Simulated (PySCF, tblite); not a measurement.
# C4H12GeOSi: geometry, infrared bands and NMR shifts

What infrared bands and NMR shifts should C4H12GeOSi (`CC(=O)[C@H](C)[GeH2][SiH3]`) show?

The runs use tblite 0.8.0 and PySCF 2.14.0, with density-fitted response routines of our own; the level of theory stands in each step. All values are computed, except where a source is named. Atoms are numbered from 0 throughout.

**1. The starting structure**

19 atoms, charge 0, multiplicity 1; geometry from: force field or distance geometry start.

Bonds of the start (Å): C0–C1 1.50, C1–O2 1.21, C1–C3 1.51, C3–C4 1.52, C3–Ge5 1.92, Ge5–Si6 2.29, C0–H7 1.10, C0–H8 1.11, C0–H9 1.14, C3–H10 1.11, C4–H11 1.09, C4–H12 1.13, C4–H13 1.09, Ge5–H14 1.57, Ge5–H15 1.53, Si6–H16 1.47, Si6–H17 1.48, Si6–H18 1.47.

**2. Optimising the geometry with GFN2-xTB**

Job settings and geometry (Å):

```
{"job": {"kind": "relax", "xc": "GFN2-xTB", "basis": "xTB"}, "charge": 0, "multiplicity": 1}
C     -1.927400     1.187000     0.473200
C     -1.729500     0.272900    -0.704800
O     -2.553400     0.250500    -1.593400
C     -0.505200    -0.609700    -0.759100
C     -0.459200    -1.554100     0.429400
Ge     1.091600     0.436600    -0.973400
Si     2.654900     0.148200     0.669700
H     -1.537700     0.780400     1.413200
H     -1.467600     2.164300     0.224000
H     -3.048000     1.359400     0.554300
H     -0.634000    -1.236500    -1.666100
H      0.482600    -2.110500     0.467700
H     -1.264000    -2.326900     0.255100
H     -0.677000    -1.090700     1.386100
H      0.706300     1.954300    -0.990100
H      1.722000     0.087800    -2.325100
H      2.662900    -1.190600     1.272900
H      2.482100     1.124400     1.761900
H      3.990800     0.362500     0.097100
```

Run with:

```sh
> OMP_NUM_THREADS=1 python probes_run.py task.json out
```

The driver reads the jobs from task.json and runs them one after another.

The program printed:

```text
step      E/eV     max force
  0    -608.93024    1.712
  1    -609.07136    0.759
  2    -609.11761    0.889
  3    -609.13781    0.670
  4    -609.15660    0.424
  5    -609.18262    0.340
  6    -609.19466    0.307
  7    -609.20523    0.191
  8    -609.21245    0.170
  9    -609.21774    0.148
 10    -609.22115    0.143
 11    -609.22388    0.127
 12    -609.22624    0.115
 13    -609.22825    0.125
 14    -609.22991    0.135
 15    -609.23150    0.127
 16    -609.23312    0.097
 17    -609.23456    0.093
 18    -609.23570    0.080
 19    -609.23673    0.089
 20    -609.23784    0.092
 21    -609.23906    0.110
 22    -609.24048    0.098
 23    -609.24233    0.154
 24    -609.24483    0.192
 25    -609.24771    0.174
 26    -609.25019    0.121
 27    -609.25190    0.088
 28    -609.25315    0.106
 29    -609.25452    0.117
 30    -609.25615    0.120
 31    -609.25794    0.117
 32    -609.25974    0.105
 33    -609.26138    0.155
 34    -609.26290    0.127
 35    -609.26450    0.071
 36    -609.26598    0.080
 37    -609.26667    0.067
 38    -609.26748    0.059
 39    -609.26796    0.063
 40    -609.26852    0.063
 41    -609.26913    0.077
 42    -609.26987    0.081
 43    -609.27057    0.054
 44    -609.27112    0.054
 45    -609.27164    0.063
 46    -609.27229    0.074
 47    -609.27334    0.085
 48    -609.27429    0.086
 49    -609.27503    0.057
 50    -609.27547    0.047
 51    -609.27581    0.046
 52    -609.27618    0.067
 53    -609.27658    0.058
 54    -609.27690    0.043
 55    -609.27713    0.035
 56    -609.27734    0.043
 57    -609.27759    0.047
 58    -609.27787    0.057
 59    -609.27818    0.059
 60    -609.27849    0.050
 61    -609.27885    0.062
 62    -609.27929    0.055
 63    -609.27982    0.058
 64    -609.28043    0.058
 65    -609.28112    0.082
 66    -609.28187    0.101
 67    -609.28270    0.093
 68    -609.28353    0.064
 69    -609.28427    0.081
 70    -609.28482    0.102
 71    -609.28539    0.082
 72    -609.28590    0.059
 73    -609.28635    0.046
 74    -609.28673    0.063
 75    -609.28712    0.061
 76    -609.28744    0.039
 77    -609.28774    0.041
 78    -609.28805    0.061
 79    -609.28846    0.070
 80    -609.28892    0.050
 81    -609.28929    0.042
 82    -609.28960    0.045
 83    -609.28998    0.072
 84    -609.28965    0.250
 85    -609.29100    0.102
 86    -609.29168    0.078
 87    -609.29435    0.131
 88    -609.29523    0.073
 89    -609.29740    0.090
 90    -609.29654    0.429
 91    -609.30485    0.295
 92    -609.30919    0.128
 93    -609.29473    0.769
 94    -609.31306    0.115
 95    -609.31543    0.132
 96    -609.30461    0.773
 97    -609.32081    0.149
 98    -609.32373    0.171
 99    -609.32012    0.692
100    -609.33145    0.173
101    -609.33426    0.176
102    -609.33850    0.363
103    -609.34127    0.210
104    -609.34320    0.108
105    -609.34691    0.112
106    -609.34866    0.350
107    -609.35287    0.143
108    -609.35476    0.109
109    -609.35715    0.246
110    -609.35991    0.136
111    -609.36197    0.141
112    -609.36758    0.170
113    -609.37021    0.235
114    -609.37507    0.156
115    -609.37787    0.110
116    -609.37832    0.237
117    -609.38002    0.235
118    -609.38155    0.090
119    -609.38307    0.086
120    -609.38476    0.117
121    -609.38616    0.109
122    -609.38785    0.073
123    -609.38908    0.105
124    -609.39006    0.119
125    -609.39106    0.147
126    -609.39223    0.156
127    -609.39380    0.123
128    -609.39539    0.120
129    -609.39667    0.069
130    -609.39737    0.060
131    -609.39825    0.052
132    -609.39933    0.062
133    -609.40033    0.071
134    -609.40150    0.070
135    -609.40245    0.083
136    -609.40318    0.087
137    -609.40396    0.067
138    -609.40499    0.060
139    -609.40601    0.056
140    -609.40735    0.074
141    -609.40864    0.085
142    -609.40993    0.082
143    -609.41106    0.090
144    -609.41209    0.149
145    -609.41288    0.095
146    -609.41382    0.060
147    -609.41472    0.082
148    -609.41540    0.063
149    -609.41649    0.059
150    -609.41718    0.059
151    -609.41791    0.074
152    -609.41873    0.086
153    -609.41996    0.097
154    -609.42149    0.089
155    -609.42238    0.103
156    -609.42346    0.061
157    -609.42400    0.043
158    -609.42469    0.052
159    -609.42501    0.059
160    -609.42549    0.053
161    -609.42603    0.054
162    -609.42655    0.069
163    -609.42722    0.074
164    -609.42798    0.091
165    -609.42863    0.065
166    -609.42922    0.078
167    -609.42963    0.077
168    -609.43015    0.059
169    -609.43092    0.068
170    -609.43138    0.062
171    -609.43211    0.066
172    -609.43288    0.059
173    -609.43349    0.047
174    -609.43402    0.045
175    -609.43461    0.054
176    -609.43532    0.092
177    -609.43545    0.108
178    -609.43646    0.144
179    -609.43702    0.064
180    -609.43746    0.054
181    -609.43801    0.053
182    -609.43840    0.056
183    -609.43915    0.065
184    -609.44000    0.063
185    -609.44102    0.071
186    -609.44208    0.082
187    -609.44330    0.091
188    -609.44433    0.171
189    -609.44564    0.077
190    -609.44691    0.081
191    -609.44831    0.071
192    -609.44960    0.081
193    -609.45076    0.070
194    -609.45160    0.074
195    -609.45235    0.069
196    -609.45320    0.108
197    -609.45393    0.124
198    -609.45477    0.057
199    -609.45537    0.092
200    -609.45571    0.065
201    -609.45610    0.051
202    -609.45676    0.056
203    -609.45734    0.049
204    -609.45778    0.046
205    -609.45809    0.037
206    -609.45835    0.045
207    -609.45866    0.049
208    -609.45911    0.058
209    -609.45969    0.063
210    -609.46026    0.063
211    -609.46071    0.047
212    -609.46105    0.058
213    -609.46140    0.049
214    -609.46178    0.040
215    -609.46222    0.042
216    -609.46249    0.048
217    -609.46297    0.049
218    -609.46332    0.040
219    -609.46363    0.046
220    -609.46395    0.055
221    -609.46452    0.055
222    -609.46543    0.079
223    -609.46662    0.104
224    -609.46781    0.103
225    -609.46899    0.081
226    -609.47014    0.125
227    -609.47177    0.134
228    -609.47404    0.112
229    -609.47650    0.105
230    -609.47807    0.103
231    -609.47943    0.109
232    -609.47944    0.196
233    -609.48084    0.062
234    -609.48130    0.050
235    -609.48220    0.064
236    -609.48257    0.062
237    -609.48301    0.098
238    -609.48383    0.060
239    -609.48432    0.109
240    -609.48528    0.135
241    -609.48582    0.098
242    -609.48615    0.055
243    -609.48647    0.045
244    -609.48674    0.041
245    -609.48698    0.027
246    -609.48717    0.026
247    -609.48733    0.056
248    -609.48747    0.035
249    -609.48763    0.040
250    -609.48785    0.048
251    -609.48805    0.041
252    -609.48826    0.041
253    -609.48840    0.032
254    -609.48849    0.026
255    -609.48854    0.019
256    -609.48859    0.022
257    -609.48862    0.019
258    -609.48865    0.019
259    -609.48868    0.016
260    -609.48871    0.015
261    -609.48875    0.019
262    -609.48880    0.019
263    -609.48885    0.015
264    -609.48888    0.009
```

The steps of the relaxation: (not every step is listed)

```
step  energy from step 0 (eV)  largest force (eV/Å)
   0                   0.0000                1.7125
   1                  -0.1411                0.7586
   2                  -0.1874                0.8895
   3                  -0.2076                0.6698
   4                  -0.2264                0.4236
   5                  -0.2524                0.3397
   6                  -0.2644                0.3068
   7                  -0.2750                0.1910
   8                  -0.2822                0.1696
  33                  -0.3311                0.1549
  58                  -0.3476                0.0574
  83                  -0.3597                0.0718
 108                  -0.4245                0.1093
 133                  -0.4701                0.0711
 158                  -0.4945                0.0522
 183                  -0.5089                0.0646
 208                  -0.5289                0.0583
 233                  -0.5506                0.0620
 258                  -0.5584                0.0187
 259                  -0.5584                0.0165
 260                  -0.5585                0.0151
 261                  -0.5585                0.0188
 262                  -0.5586                0.0193
 263                  -0.5586                0.0149
 264                  -0.5586                0.0086
```

Distances of close pairs at the start and the end, largest changes first:

```
   bond  before (Å)  after (Å)  change (Å)
 C3–Ge5       1.921      2.017      +0.096
Ge5–H14       1.566      1.510      -0.056
Ge5–Si6       2.286      2.340      +0.054
  C0–H9       1.137      1.087      -0.049
 C4–H12       1.129      1.090      -0.040
  C0–H8       1.108      1.089      -0.020
  C1–C3       1.510      1.496      -0.015
 C3–H10       1.110      1.096      -0.014
```

The end geometry stands in the next job.

**3. Infrared spectrum with GFN2-xTB**

Job settings and geometry (Å):

```
{"job": {"kind": "ir", "xc": "GFN2-xTB", "basis": "xTB"}, "charge": 0, "multiplicity": 1}
C     -2.277935     0.806371     0.747996
C     -1.050942     0.769224    -0.120464
O     -0.456502     1.778987    -0.434925
C     -0.552592    -0.554698    -0.606123
C     -0.633435    -1.681681     0.415321
Ge     1.303604    -0.157517    -1.288106
Si     2.663509     0.922645     0.279828
H     -3.064022     0.183920     0.327167
H     -2.025462     0.415079     1.732038
H     -2.628600     1.830083     0.854636
H     -1.179728    -0.817796    -1.465459
H     -0.180929    -2.579614    -0.003182
H     -1.661630    -1.916859     0.688299
H     -0.084065    -1.417916     1.318245
H      1.116859     0.536443    -2.616227
H      1.812851    -1.523797    -1.739322
H      3.814978     0.075380     0.603489
H      1.921483     1.139541     1.523545
H      3.152755     2.201455    -0.224217
```

The program printed:

```text
mode    cm-1     km/mol
  1      27.1      0.78
  2      41.4      2.58
  3      60.3      0.37
  4      88.8      2.66
  5     147.0      0.75
  6     162.0     14.56
  7     209.3      1.65
  8     242.5      9.17
  9     274.6      1.29
 10     323.1      6.93
 11     352.7     44.12
 12     373.8      2.40
 13     476.0      2.68
 14     482.0     27.28
 15     521.2     11.43
 16     549.9      1.11
 17     597.2     67.28
 18     629.2     41.90
 19     666.5    576.03
 20     776.7    153.08
 21     782.0    312.27
 22     797.8    217.02
 23     819.8     11.10
 24     886.5    138.75
 25     937.2     41.13
 26     965.7     11.85
 27     989.6     15.78
 28    1058.1     21.98
 29    1113.1     10.73
 30    1118.1      9.98
 31    1208.7     90.90
 32    1269.3     63.64
 33    1365.3     36.31
 34    1410.1      4.04
 35    1451.8     13.55
 36    1458.5      7.92
 37    1501.7      3.01
 38    1505.3      3.95
 39    1717.6    225.58
 40    1825.0    450.70
 41    1939.2    491.45
 42    2233.8    325.35
 43    2244.1    239.78
 44    2291.3    272.38
 45    2898.5     19.45
 46    3001.7     52.39
 47    3007.6     34.67
 48    3017.6     16.87
 49    3020.0      8.50
 50    3034.3      7.91
 51    3048.0     12.80
```

Which atoms move in the most intense modes:

```
cm⁻¹  km/mol                         atoms
 666   576.0   H15 34 %, C3 14 %, H14 14 %
 782   312.3  H16 35 %, H18 33 %, H17 12 %
1718   225.6              C1 61 %, O2 37 %
1825   450.7                      H15 89 %
1939   491.4                      H14 89 %
2234   325.4                      H16 95 %
2244   239.8                      H17 95 %
2291   272.4                      H18 96 %
```

**4. Nuclear shieldings: PBE0/pcSseg-1**

Same as in step 3 but for these lines:

```diff
@@ -1,2 +1,2 @@
-{"job": {"kind": "ir", "xc": "GFN2-xTB", "basis": "xTB"}, "charge": 0, "multiplicity": 1}
+{"job": {"kind": "nmr", "xc": "PBE0", "basis": "pcSseg-1"}, "charge": 0, "multiplicity": 1}
 C     -2.277935     0.806371     0.747996
```

With the program's defaults for keys left out, this is: GIAO PBE0/pcSseg-1 NMR shielding, non-relativistic, gas phase.

The program printed:

```text
coarse grid: 69392 points
cycle   1  E = -2600.2826138385  dE = -7.162e-02  |g| = 1.132e+00  |ddm| = 3.920e+00
cycle   2  E = -2599.9173619811  dE =  3.653e-01  |g| = 1.747e+00  |ddm| = 2.434e+00
cycle   3  E = -2600.4110093947  dE = -4.936e-01  |g| = 4.161e-01  |ddm| = 2.060e+00
cycle   4  E = -2600.4412650379  dE = -3.026e-02  |g| = 8.290e-02  |ddm| = 3.572e-01
cycle   5  E = -2600.4422855815  dE = -1.021e-03  |g| = 1.853e-02  |ddm| = 8.637e-02
cycle   6  E = -2600.4423657071  dE = -8.013e-05  |g| = 6.008e-03  |ddm| = 2.253e-02
cycle   7  E = -2600.4423737486  dE = -8.041e-06  |g| = 1.401e-03  |ddm| = 6.117e-03
final grid: 145472 points
cycle   8  E = -2600.4423669846  dE =  5.061e-07  |g| = 2.331e-03  |ddm| = 4.888e-03
cycle   9  E = -2600.4423644593  dE =  2.525e-06  |g| = 4.434e-03  |ddm| = 5.773e-03
cycle  10  E = -2600.4423680049  dE = -3.546e-06  |g| = 4.544e-04  |ddm| = 3.697e-03
cycle  11  E = -2600.4423680488  dE = -4.395e-08  |g| = 4.700e-05  |ddm| = 4.534e-04
cycle  12  E = -2600.4423680493  dE = -4.984e-10  |g| = 7.531e-06  |ddm| = 6.650e-05
converged SCF energy = -2600.4423680493

GIAO shielding tensors (ppm)
atom      isotropic    diamagn.    paramagn.     s11        s22        s33       span
  0 C      157.495     251.952     -94.457    135.977    148.229    188.279     52.302
  1 C      -35.136     252.827    -287.963   -112.296    -95.219    102.108    214.403
  2 O     -346.142     404.896    -751.037   -892.397   -414.544    268.516   1160.912
  3 C      140.257     258.005    -117.747    110.464    133.013    177.295     66.831
  4 C      170.462     249.054     -78.592    155.716    171.542    184.128     28.412
  5 Ge    1585.725    2757.819   -1172.094   1510.412   1552.150   1694.613    184.201
  6 Si     460.031     879.957    -419.926    450.152    457.316    472.623     22.471
  7 H       29.346      30.010      -0.664     25.390     29.279     33.370      7.980
  8 H       29.405      30.568      -1.163     25.771     29.592     32.853      7.082
  9 H       29.506      28.746       0.760     25.691     27.810     35.016      9.325
 10 H       29.119      34.226      -5.107     24.947     29.176     33.234      8.287
 11 H       30.189      31.098      -0.909     24.537     29.616     36.415     11.878
 12 H       30.004      31.159      -1.155     25.569     27.820     36.624     11.054
 13 H       30.603      32.368      -1.765     26.225     30.118     35.465      9.240
 14 H       27.607      30.885      -3.278     21.373     22.138     39.310     17.937
 15 H       28.215      30.911      -2.696     21.603     23.360     39.681     18.079
 16 H       28.212      28.353      -0.141     24.244     25.675     34.715     10.471
 17 H       28.499      29.315      -0.816     24.252     28.114     33.132      8.880
 18 H       28.021      28.345      -0.323     24.208     25.447     34.408     10.200
```

Wall time 80 s (1 thread of Arm Neoverse N1, shared host); peak memory 0.88 GiB.

The references, computed at this level on geometries of the same kind, shield at (ppm): 1H TMS 31.72, 13C TMS 186.9, 29Si TMS 349.2, 17O H2O 336.1, 73Ge GeMe4 1331. Their shielding less the atom's gives the shift. The references are single molecules in the gas phase, so shifts against H2O, NH3, PH3, H3PO4 or CFCl3 are not on the usual liquid scales and can be off by tens of ppm. Atoms listed in one row are averaged.

```
        atoms                                          environment  σ (ppm)  δ (ppm)
           C1                               ketone carbonyl carbon    -35.1    222.1
           C3                 sp3 CH bonded to Ge, α to a carbonyl    140.3     46.7
           C0                        methyl carbon α to a carbonyl    157.5     29.4
           C4                                        methyl carbon    170.5     16.5
          H14              hydrogen on a germanium bonded to C, Si    27.61     4.11
          H15              hydrogen on a germanium bonded to C, Si    28.21     3.50
H16, H17, H18                   hydrogen on a silicon bonded to Ge    28.24     3.47
          H10  hydrogen on an sp3 CH bonded to Ge, α to a carbonyl    29.12     2.60
   H7, H8, H9          hydrogen on a methyl carbon α to a carbonyl    29.42     2.30
H11, H12, H13                          hydrogen on a methyl carbon    30.27     1.45
           O2                                        ketone oxygen   -346.1    682.2
          Ge5                       germanium bonded to C, Si, 2 H     1586     -255
          Si6                            silicon bonded to Ge, 3 H    460.0   -110.9
```

Charges from the same density, by scheme (e):

```
atoms  Mulliken    IAO  Hirshfeld  ESP fit
   C0     -0.23  -0.47      -0.12    -0.56
   C1      0.23   0.40       0.17     0.60
   O2     -0.38  -0.42      -0.21    -0.51
   C3     -0.64  -0.37      -0.11     0.02
   C4     -0.21  -0.41      -0.12    -0.41
  Ge5      0.05   0.34       0.22     0.15
  Si6      0.40   0.32       0.22     0.29
```

Mayer bond orders: C0–C1 1.03, C1–O2 1.94, C1–C3 0.90, C3–C4 1.01, C3–Ge5 0.85, Ge5–Si6 0.90.

**5. What came out**

| quantity | value |
| --- | --- |
| strongest single infrared mode (GFN2-xTB) | 666 cm⁻¹, 576 km/mol |
| zero-point energy (GFN2-xTB) | 87.1 kcal/mol |
| 13C shifts against TMS (PBE0/pcSseg-1) | 222.1, 46.7, 29.4, 16.5 ppm |
| 1H shifts against TMS (PBE0/pcSseg-1, means over atoms taken as alike) | 4.11, 3.50, 3.47, 2.60, 2.30, 1.45 ppm |
| 17O shifts against H2O (PBE0/pcSseg-1) | 682.2 ppm |
| 73Ge shifts against GeMe4 (PBE0/pcSseg-1) | -255 ppm |
| 29Si shifts against TMS (PBE0/pcSseg-1) | -110.9 ppm |

**Reading.** The optimisation took 264 steps and gained 0.559 eV; among the close pairs (by a distance rule), C3–Ge5 changed most, from 1.921 to 2.017 Å. All 51 modes are real, so the xTB geometry is a minimum. The strongest single mode, at 666 cm⁻¹, has its largest shares on H15, C3 and H14 (the list is cut at 3 atoms). Unscaled tight-binding wavenumbers are off by several per cent, some by more. Its intensities can rank the bands wrongly. The most deshielded carbon is C1 (ketone carbonyl carbon), at 222.1 ppm: low-lying n→π* states of the double bond to the heteroatom give a large paramagnetic term (-288 ppm). At PBE0/pcSseg-1: The widest tensor belongs to O2: span 1161 ppm, with a paramagnetic part of -751 ppm. Spin-orbit coupling is left out, which matters for shieldings and couplings at and beside the heavy atoms.
